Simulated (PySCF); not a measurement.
# CBrF₃: NMR shieldings, spin-spin couplings, relativistic core levels

Wanted: NMR shieldings, spin-spin couplings, relativistic core levels for CBrF₃ (`FC(F)(F)Br`).

Programs: PySCF 2.14.0, with routines of our own; each step states its level. All values are computed. Atoms count from 0.

## 1. The system as given

5 atoms, charge 0, multiplicity 1; geometry from: GFN2-xTB.

## 2. Optimising the geometry at PBE0-D3(BJ)/def2-SVP

Job settings and geometry (Å):

```
{"job": {"xc": "PBE0", "basis": "def2-SVP", "d3": "d3bj", "grid": 1, "maxiter": 30, "shake": 0.01, "kind": "geom"}, "charge": 0, "multiplicity": 1}
F     -0.561530    -0.633340    -1.070470
C     -0.120240     0.000580    -0.006800
F     -0.621190    -0.584860     1.062310
F     -0.483790     1.262970    -0.026490
Br     1.820320    -0.079320     0.003560
```

Started as:

```sh
> OMP_NUM_THREADS=1 python heavy_run.py task.json out
```

One launch serves the whole session: the jobs run in the order shown.

Output:

```text
step   0  E = -2910.59875312  max force = 0.010339
step   1  E = -2910.59914022  max force = 0.003697
step   2  E = -2910.59920332  max force = 0.001086
step   3  E = -2910.59921016  max force = 0.000270
optimisation converged
```

It took 8.7 s on 1 thread of Arm Neoverse V2, shared host; peak memory 0.36 GiB.

The steps of the relaxation:

```tsv
step	energy from step 0 (eV)	largest force component (eV/Å)
0	0.0000	0.5317
1	-0.0105	0.1901
2	-0.0123	0.0558
3	-0.0124	0.0139
```

Distances of close pairs at the start and the end, largest changes first:

```tsv
bond	before (Å)	after (Å)	change (Å)
C1–Br4	1.942	1.932	-0.011
C1–F3	1.314	1.317	+0.004
F0–C1	1.315	1.318	+0.003
C1–F2	1.318	1.318	-0.000
```

The final coordinates are the input of the step that follows.

```tsv
at the end point	value
point group (found at 0.08 Å tolerance)	C3v
rotational constants (GHz, main isotopes)	5.784, 2.097, 2.096
dipole moment (D)	0.29
```

## 3. NMR shieldings: PBE0/pcJ-1 Br:dyall-v2z, spin–orbit

Job settings and geometry (Å):

```
{"job": {"kind": "hnmr", "xc": "PBE0", "basis": {"default": "pcJ-1", "Br": "dyall-v2z"}, "rel": "so"}, "charge": 0, "multiplicity": 1}
F     -0.567389    -0.617447    -1.080824
C     -0.109179    -0.001796    -0.009636
F     -0.600859    -0.588925     1.062569
F     -0.509596     1.253096    -0.031945
Br     1.820592    -0.078899     0.021946
```

Level: PBE0/pcJ-1 Br:dyall-v2z GIAO NMR shielding, X2C with spin-orbit coupling, screened-nuclear two-electron part, Gaussian nuclei, gas phase.

Output:

```text
spin-free SCF
coarse grid: 28416 points
cycle   1  E = -2943.4444826886  dE =  7.984e-01  |g| = 9.613e-01  |ddm| = 2.019e+00
cycle   2  E = -2943.2254837251  dE =  2.190e-01  |g| = 1.539e+00  |ddm| = 1.164e+00
cycle   3  E = -2943.6013642858  dE = -3.759e-01  |g| = 5.073e-02  |ddm| = 7.326e-01
cycle   4  E = -2943.6014660980  dE = -1.018e-04  |g| = 3.799e-02  |ddm| = 4.589e-02
cycle   5  E = -2943.6016008484  dE = -1.348e-04  |g| = 6.332e-03  |ddm| = 2.470e-02
cycle   6  E = -2943.6016062164  dE = -5.368e-06  |g| = 8.461e-04  |ddm| = 4.690e-03
final grid: 59096 points
cycle   7  E = -2943.6017160295  dE = -6.467e-08  |g| = 9.995e-04  |ddm| = 1.123e-03
cycle   8  E = -2943.6017159682  dE =  6.135e-08  |g| = 1.072e-03  |ddm| = 1.399e-03
cycle   9  E = -2943.6017161471  dE = -1.790e-07  |g| = 1.443e-04  |ddm| = 8.585e-04
cycle  10  E = -2943.6017161490  dE = -1.900e-09  |g| = 4.920e-05  |ddm| = 8.762e-05
converged SCF energy = -2943.6017161490
two-component SCF
cycle   1  E = -2943.5348965954  dE = -2.944e+03  |FDS-SDF| = 2.194e+01
cycle   2  E = -2943.6796378967  dE = -1.447e-01  |FDS-SDF| = 9.664e-02
cycle   3  E = -2943.6797807814  dE = -1.429e-04  |FDS-SDF| = 4.326e-03
cycle   4  E = -2943.6797936607  dE = -1.288e-05  |FDS-SDF| = 2.026e-03
cycle   5  E = -2943.6797955847  dE = -1.924e-06  |FDS-SDF| = 1.130e-03
cycle   6  E = -2943.6797963737  dE = -7.890e-07  |FDS-SDF| = 1.672e-04
cycle   7  E = -2943.6797963955  dE = -2.171e-08  |FDS-SDF| = 8.271e-05
converged, E = -2943.6797963955

Field gradients (au) and densities at the nuclei (bohr^-3)
atom        Vxx        Vyy        Vzz        centre      nuclear mean
  0 F     -1.4537    -1.4695     2.9233        449.671        449.652
  1 C      0.0712     0.0714    -0.1425        125.769        125.767
  2 F     -1.4533    -1.4695     2.9229        449.671        449.652
  3 F     -1.4540    -1.4682     2.9222        449.671        449.652
  4 Br    -4.3730    -4.3743     8.7474      40817.876      40758.122
without picture change
  4 Br                           9.0421                     66241.496

Core orbital energies (eV)
atom   shell        mean    spread
  4 Br 1s       -13365.512   0.000
  4 Br 2s        -1754.845   0.000
  4 Br 3s         -247.862   0.000
  4 Br 4s          -23.227   0.000
  4 Br 2p1/2     -1578.466   0.000
  4 Br 2p3/2     -1531.114   0.076
  4 Br 3p1/2      -186.159   0.000
  4 Br 3p3/2      -179.215   0.258
  4 Br 3d3/2       -72.235   0.286
  4 Br 3d5/2       -71.140   0.388

Shielding tensors (ppm)
atom      isotropic    diamagn.    paramagn.     s11        s22        s33       span
  0 F       206.59      468.86     -262.27     153.95     156.80     309.02     155.08
  1 C        68.76      234.94     -166.18      59.48      73.36      73.44      13.97
  2 F       206.59      468.90     -262.31     153.99     156.87     308.93     154.94
  3 F       206.71      468.90     -262.19     154.14     157.06     308.93     154.78
  4 Br     2060.32     2985.61     -925.29    1471.78    1472.49    3236.68    1764.90
```

Run time: 54 s. Hardware: 1 thread of Arm Neoverse V2, shared host; peak memory 1.2 GiB.

From this job:

```tsv
quantity	value
energy from spin-orbit coupling	-0.0781 Eh
```

## 4. Spin-spin couplings: PBE0/pcJ-1 Br:dyall-v2z, spin–orbit

Job settings and geometry (Å):

```
{"job": {"kind": "hj", "xc": "PBE0", "basis": {"default": "pcJ-1", "Br": "dyall-v2z"}, "rel": "so", "atoms": [4]}, "charge": 0, "multiplicity": 1}
F     -0.567389    -0.617447    -1.080824
C     -0.109179    -0.001796    -0.009636
F     -0.600859    -0.588925     1.062569
F     -0.509596     1.253096    -0.031945
Br     1.820592    -0.078899     0.021946
```

With the program's defaults for keys left out, this is: PBE0/pcJ-1 Br:dyall-v2z indirect spin-spin coupling, X2C with spin-orbit coupling, screened-nuclear two-electron part, Gaussian nuclei, gas phase.

Output:

```text
spin-free SCF
coarse grid: 28416 points
cycle   1  E = -2943.4444826886  dE =  7.984e-01  |g| = 9.613e-01  |ddm| = 2.019e+00
cycle   2  E = -2943.2254837251  dE =  2.190e-01  |g| = 1.539e+00  |ddm| = 1.164e+00
cycle   3  E = -2943.6013642858  dE = -3.759e-01  |g| = 5.073e-02  |ddm| = 7.326e-01
cycle   4  E = -2943.6014660980  dE = -1.018e-04  |g| = 3.799e-02  |ddm| = 4.589e-02
cycle   5  E = -2943.6016008484  dE = -1.348e-04  |g| = 6.332e-03  |ddm| = 2.470e-02
cycle   6  E = -2943.6016062164  dE = -5.368e-06  |g| = 8.461e-04  |ddm| = 4.690e-03
final grid: 59096 points
cycle   7  E = -2943.6017160295  dE = -6.467e-08  |g| = 9.995e-04  |ddm| = 1.123e-03
cycle   8  E = -2943.6017159682  dE =  6.135e-08  |g| = 1.072e-03  |ddm| = 1.399e-03
cycle   9  E = -2943.6017161471  dE = -1.790e-07  |g| = 1.443e-04  |ddm| = 8.585e-04
cycle  10  E = -2943.6017161490  dE = -1.900e-09  |g| = 4.920e-05  |ddm| = 8.762e-05
converged SCF energy = -2943.6017161490
two-component SCF
cycle   1  E = -2943.5348965954  dE = -2.944e+03  |FDS-SDF| = 2.194e+01
cycle   2  E = -2943.6796378967  dE = -1.447e-01  |FDS-SDF| = 9.664e-02
cycle   3  E = -2943.6797807814  dE = -1.429e-04  |FDS-SDF| = 4.326e-03
cycle   4  E = -2943.6797936607  dE = -1.288e-05  |FDS-SDF| = 2.026e-03
cycle   5  E = -2943.6797955847  dE = -1.924e-06  |FDS-SDF| = 1.130e-03
cycle   6  E = -2943.6797963737  dE = -7.890e-07  |FDS-SDF| = 1.672e-04
cycle   7  E = -2943.6797963955  dE = -2.171e-08  |FDS-SDF| = 8.271e-05
converged, E = -2943.6797963955

Indirect spin-spin couplings
  i        j     bonds      J/Hz   K/1e19 T2/J   anisotropy/Hz
  4  79Br   0  19F    2      -86.33      -30.37       500.0
  4  79Br   1  13C    1     -243.63     -320.77       301.6
  4  79Br   2  19F    2      -86.11      -30.29       500.0
  4  79Br   3  19F    2      -86.87      -30.56       500.5
```

Run time: 46 s. Hardware: 1 thread of Arm Neoverse V2, shared host; peak memory 0.75 GiB.

In short:

```tsv
quantity	value
energy from spin-orbit coupling	-0.0781 Eh
```

## 5. Relativistic core levels: PBE0/pcJ-1 Br:dyall-v2z, spin–orbit

Job settings and geometry (Å):

```
{"job": {"kind": "hxps", "xc": "PBE0", "basis": {"default": "pcJ-1", "Br": "dyall-v2z"}, "rel": "so", "holes": [[4, "3d"]]}, "charge": 0, "multiplicity": 1}
F     -0.567389    -0.617447    -1.080824
C     -0.109179    -0.001796    -0.009636
F     -0.600859    -0.588925     1.062569
F     -0.509596     1.253096    -0.031945
Br     1.820592    -0.078899     0.021946
```

Method: PBE0/pcJ-1 Br:dyall-v2z core ionisation, delta-SCF with one localised hole, X2C with spin-orbit coupling, screened-nuclear two-electron part, Gaussian nuclei, gas phase.

Output:

```text
spin-free SCF
coarse grid: 28416 points
cycle   1  E = -2943.4444826886  dE =  7.984e-01  |g| = 9.613e-01  |ddm| = 2.019e+00
cycle   2  E = -2943.2254837251  dE =  2.190e-01  |g| = 1.539e+00  |ddm| = 1.164e+00
cycle   3  E = -2943.6013642858  dE = -3.759e-01  |g| = 5.073e-02  |ddm| = 7.326e-01
cycle   4  E = -2943.6014660980  dE = -1.018e-04  |g| = 3.799e-02  |ddm| = 4.589e-02
cycle   5  E = -2943.6016008484  dE = -1.348e-04  |g| = 6.332e-03  |ddm| = 2.470e-02
cycle   6  E = -2943.6016062164  dE = -5.368e-06  |g| = 8.461e-04  |ddm| = 4.690e-03
final grid: 59096 points
cycle   7  E = -2943.6017160295  dE = -6.467e-08  |g| = 9.995e-04  |ddm| = 1.123e-03
cycle   8  E = -2943.6017159682  dE =  6.135e-08  |g| = 1.072e-03  |ddm| = 1.399e-03
cycle   9  E = -2943.6017161471  dE = -1.790e-07  |g| = 1.443e-04  |ddm| = 8.585e-04
cycle  10  E = -2943.6017161490  dE = -1.900e-09  |g| = 4.920e-05  |ddm| = 8.762e-05
converged SCF energy = -2943.6017161490
two-component SCF
cycle   1  E = -2943.5348965954  dE = -2.944e+03  |FDS-SDF| = 2.194e+01
cycle   2  E = -2943.6796378967  dE = -1.447e-01  |FDS-SDF| = 9.664e-02
cycle   3  E = -2943.6797807814  dE = -1.429e-04  |FDS-SDF| = 4.326e-03
cycle   4  E = -2943.6797936607  dE = -1.288e-05  |FDS-SDF| = 2.026e-03
cycle   5  E = -2943.6797955847  dE = -1.924e-06  |FDS-SDF| = 1.130e-03
cycle   6  E = -2943.6797963737  dE = -7.890e-07  |FDS-SDF| = 1.672e-04
cycle   7  E = -2943.6797963955  dE = -2.171e-08  |FDS-SDF| = 8.271e-05
converged, E = -2943.6797963955

Field gradients (au) and densities at the nuclei (bohr^-3)
atom        Vxx        Vyy        Vzz        centre      nuclear mean
  0 F     -1.4537    -1.4695     2.9233        449.671        449.652
  1 C      0.0712     0.0714    -0.1425        125.769        125.767
  2 F     -1.4533    -1.4695     2.9229        449.671        449.652
  3 F     -1.4540    -1.4682     2.9222        449.671        449.652
  4 Br    -4.3730    -4.3743     8.7474      40817.876      40758.122
without picture change
  4 Br                           9.0421                     66241.496

Core orbital energies (eV)
atom   shell        mean    spread
  4 Br 1s       -13365.512   0.000
  4 Br 2s        -1754.845   0.000
  4 Br 3s         -247.862   0.000
  4 Br 4s          -23.227   0.000
  4 Br 2p1/2     -1578.466   0.000
  4 Br 2p3/2     -1531.114   0.076
  4 Br 3p1/2      -186.159   0.000
  4 Br 3p3/2      -179.215   0.258
  4 Br 3d3/2       -72.235   0.286
  4 Br 3d5/2       -71.140   0.388

hole in 3d5/2 of atom 4
cycle   1  E = -2940.4912933015  dE = -2.940e+03  |FDS-SDF| = 2.199e+00
cycle   2  E = -2940.6081090689  dE = -1.168e-01  |FDS-SDF| = 2.176e+00
cycle   3  E = -2940.8402773388  dE = -2.322e-01  |FDS-SDF| = 1.554e-01
cycle   4  E = -2940.8420916490  dE = -1.814e-03  |FDS-SDF| = 7.985e-02
cycle   5  E = -2940.8428837015  dE = -7.921e-04  |FDS-SDF| = 1.407e-02
cycle   6  E = -2940.8429144461  dE = -3.074e-05  |FDS-SDF| = 3.076e-03
cycle   7  E = -2940.8429164971  dE = -2.051e-06  |FDS-SDF| = 7.352e-04
cycle   8  E = -2940.8429167190  dE = -2.219e-07  |FDS-SDF| = 2.010e-04
cycle   9  E = -2940.8429167706  dE = -5.162e-08  |FDS-SDF| = 5.967e-05
converged, E = -2940.8429167706

Core binding energies (eV)
atom   line    delta-SCF   -orbital   splitting
  4 Br 3d5/2      77.114      71.14     1.095
```

Run time: 32 s. Hardware: 1 thread of Arm Neoverse V2, shared host; peak memory 0.86 GiB.

In short:

```tsv
quantity	value
energy from spin-orbit coupling	-0.0781 Eh
```

(Part 1 of 2 ends here.)
